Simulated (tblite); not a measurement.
# CH7GaSi (SMILES [SiH3][CH2][GaH2]): GFN2-xTB

Aim: the energy difference between two shapes of CH7GaSi at GFN2-xTB, from 2 runs. 

The results are computed with tblite 0.8.0.

6 further runs of the same task are left out: 1 for a known fault of the program, 5 set aside as unsound or not needed.

### Step 1. The system as given

The species is CH7GaSi (10 atoms), meant as a singlet with charge 0. SMILES: `[SiH3][CH2][GaH2]`. Geometry: a GFN2-xTB relaxation, a rough one for these elements and not checked as a minimum.

Bond lengths: Si1–C2 1.906 Å, C2–Ga3 2.016 Å, Si1–H4 1.468 Å, Si1–H5 1.473 Å, Si1–H6 1.471 Å, C2–H7 1.095 Å, C2–H8 1.095 Å, Ga3–H9 1.583 Å, Ga3–H10 1.586 Å. Some angles: Si1–C2–Ga3 109.9°, Si1–C2–H7 109.6°, Si1–C2–H8 109.2°, Ga3–C2–H7 110.2°, Ga3–C2–H8 110.4°, C2–Si1–H4 109.9°, C2–Si1–H5 109.2°, C2–Si1–H6 109.4°, C2–Ga3–H9 123.9°, C2–Ga3–H10 124.2°.

### Step 2. The charge distribution at GFN2-xTB

Input file job.py:

```python
import json
import numpy as np
from tblite.interface import Calculator

symbols = ["Si", "C", "Ga", "H", "H", "H", "H", "H", "H", "H"]
numbers = np.array([14, 6, 31, 1, 1, 1, 1, 1, 1, 1])
positions = np.array([  # bohr
    [-2.299532, 0.631830, -1.446415],
    [0.273746, -1.569210, -0.217696],
    [2.698340, 0.371993, 1.989239],
    [-4.073021, -0.785030, -3.040097],
    [-1.125521, 2.663682, -2.942965],
    [-3.670321, 1.742781, 0.701712],
    [1.283729, -2.417583, -1.813022],
    [-0.602482, -3.109677, 0.851870],
    [2.144159, 1.095550, 4.838738],
    [5.370904, 1.375664, 1.078656],
])

xtb = Calculator("GFN2-xTB", numbers, positions, charge=0, uhf=0)
xtb.set("verbosity", 0)
xtb.add("bond-orders")
xtb.add("molecular-multipoles")
sp = xtb.singlepoint()

thr = 0.3
print(f"E(total): {sp.get('energy') * 2625.4996:.8f} kJ/mol")
eps = np.atleast_2d(sp.get("orbital-energies")) * 27.211386
occ = np.atleast_2d(sp.get("orbital-occupations"))
filled = occ.sum(axis=0) if eps.shape[0] == 1 else occ[0]
homo = np.nonzero(filled > 0.5)[0].max()
print(f"HOMO {eps[0, homo]:.4f} eV")
if homo + 1 < eps.shape[1]:
    print(f"LUMO {eps[0, homo + 1]:.4f} eV, gap {eps[0, homo + 1] - eps[0, homo]:.4f} eV")
mu = sp.get("dipole") * 2.541746
print(f"dipole: {np.linalg.norm(mu):.4f} D, components " + " ".join(f"{c:.4f}" for c in mu))
q = sp.get("charges")
print("atom     charge    atomic energy/Eh")
for i, (s, e) in enumerate(zip(symbols, sp.get("energies"))):
    print(f"{s:<2}{i + 1:<3} {q[i]:9.4f} {e:14.6f}")
bo = sp.get("bond-orders")
bo = bo[..., 0] if bo.ndim == 3 else bo
print("Wiberg-Mayer bond orders above {}:".format(thr))
for i in range(len(symbols)):
    for k in range(i):
        if bo[i, k] > thr:
            print(f"  {symbols[k]}{k + 1}-{symbols[i]}{i + 1}  {bo[i, k]:.3f}")
print("traceless quadrupole (xx xy yy xz yz zz, e bohr^2):", np.round(sp.get("quadrupole"), 4))
out = {k: np.asarray(sp.get(k)).tolist() for k in ("energy", "gradient", "charges", "dipole", "orbital-energies", "orbital-occupations", "bond-orders", "energies", "quadrupole")}
out.update(symbols=symbols, positions=(positions * 0.529177210903).tolist())
json.dump(out, open("results.json", "w"))
```

Started as:

```bash
$ python job.py
```

The program printed:

```text
E(total): -22549.79037110 kJ/mol
HOMO -10.7053 eV
LUMO -5.9617 eV, gap 4.7436 eV
dipole: 1.5660 D, components -0.9797 -0.8390 -0.8881
atom     charge    atomic energy/Eh
Si1      0.4603      -1.700466
C 2     -0.2139      -2.112486
Ga3      0.1171      -1.314369
H 4     -0.0828      -0.498161
H 5     -0.0941      -0.502704
H 6     -0.0874      -0.500381
H 7      0.0509      -0.490317
H 8      0.0486      -0.491204
H 9     -0.1008      -0.489887
H 10    -0.0979      -0.488786
Wiberg-Mayer bond orders above 0.3:
  Si1-C2  0.859
  C2-Ga3  0.956
  Si1-H4  0.893
  Si1-H5  0.877
  Si1-H6  0.878
  C2-H7  0.926
  C2-H8  0.927
  Ga3-H9  0.791
  Ga3-H10  0.790
traceless quadrupole (xx xy yy xz yz zz, e bohr^2): [-2.7818 -2.8478  4.626  -4.0502 -1.8338 -1.8442]
```

Wall time 0.1 s (1 thread of Intel Xeon 6975P-C (Granite Rapids), shared host).

Atomic charges (e):

| atom | Mulliken |
| --- | --- |
| Si1 | +0.460 |
| C2 | -0.214 |
| Ga3 | +0.117 |
| H4 | -0.083 |
| H5 | -0.094 |
| H6 | -0.087 |
| H7 | +0.051 |
| H8 | +0.049 |
| H9 | -0.101 |
| H10 | -0.098 |

### Step 3. The distorted shape: the response to a field at GFN2-xTB

Input file job.py:

```python
# GFN2-xTB finite-field polarizability
import json
import numpy as np
from tblite.interface import Calculator
from tblite.library import ffi
from tblite.interface import symbols_to_numbers

geometry = """
Si    -1.116607     0.355401    -0.727840
C      0.126277    -0.820962    -0.093115
Ga     1.411593     0.127944     1.048456
H     -2.099982    -0.356253    -1.643312
H     -0.522436     1.380623    -1.618848
H     -2.006625     0.851215     0.380346
H      0.686214    -1.242253    -0.991320
H     -0.275767    -1.717988     0.416942
H      1.103054     0.603772     2.520911
H      2.825028     0.623095     0.598312
"""
lines = [l.split() for l in geometry.strip().splitlines()]
symbols = [l[0] for l in lines]
numbers = np.array(symbols_to_numbers(symbols))
positions = np.array([l[1:4] for l in lines], float) / 0.529177210903

def dipole(field):
    xtb = Calculator("GFN2-xTB", numbers, positions, charge=0, uhf=0)
    xtb.set("verbosity", 0)
    xtb.set("accuracy", 0.01)
    xtb.add("electric-field", ffi.new("double[3]", list(field)))
    return xtb.singlepoint()

F = 0.001  # field step, atomic units
res = dipole([0.0, 0.0, 0.0])
alpha = np.array([(dipole(F * v).get('dipole') - dipole(-F * v).get('dipole')) / (2 * F) for v in np.eye(3)])
print(f"E = {res.get('energy'):.8f} Eh")
print("polarizability tensor (bohr^3)")
for row in alpha:
    print("".join(f"{v:12.4f}" for v in row))
w = np.linalg.eigvalsh((alpha + alpha.T) / 2)
print("principal values", np.round(w, 3), " isotropic %.3f" % w.mean())
out = {k: np.asarray(res.get(k)).tolist() for k in ("energy", "gradient", "charges", "dipole", "orbital-energies", "orbital-occupations")}
out.update(symbols=symbols, positions=(positions * 0.529177210903).tolist(), alpha=alpha.tolist())
json.dump(out, open("results.json", "w"))
```

Started as:

```bash
$ python job.py
```

The program printed:

```text
E = -8.58087314 Eh
polarizability tensor (bohr^3)
     75.6154      0.2679     10.4083
      0.2685     59.7401      0.2947
     10.4080      0.2941     68.4206
principal values [59.728 61.011 83.037]  isotropic 67.925
```

Wall time 0.1 s (1 thread of Intel Xeon 6975P-C (Granite Rapids), shared host).

### Step 4. Outcome

At GFN2-xTB:

| quantity | value |
| --- | --- |
| first shape: total energy | -8.58876 Eh |
| first shape: dipole moment | 1.57 D |
| first shape: HOMO energy | -10.71 eV |
| first shape: LUMO energy | -5.96 eV |
| first shape: HOMO–LUMO gap | 4.74 eV |
| first shape: largest force on an atom | 0.022 eV/Å |
| distorted shape: total energy | -8.58087 Eh |
| distorted shape: dipole moment | 1.02 D |
| distorted shape: HOMO energy | -10.81 eV |
| distorted shape: LUMO energy | -5.96 eV |
| distorted shape: HOMO–LUMO gap | 4.86 eV |
| distorted shape: largest force on an atom | 2.700 eV/Å |
| distorted shape: mean static polarisability | 67.9 bohr³ |
| energy change with the atoms displaced | 0.215 eV |

What this shows: With the atoms displaced the energy rises by 0.21 eV (20.7 kJ/mol). Mulliken charges (distorted shape) run from -0.21 on C2 to +0.47 on Si1.
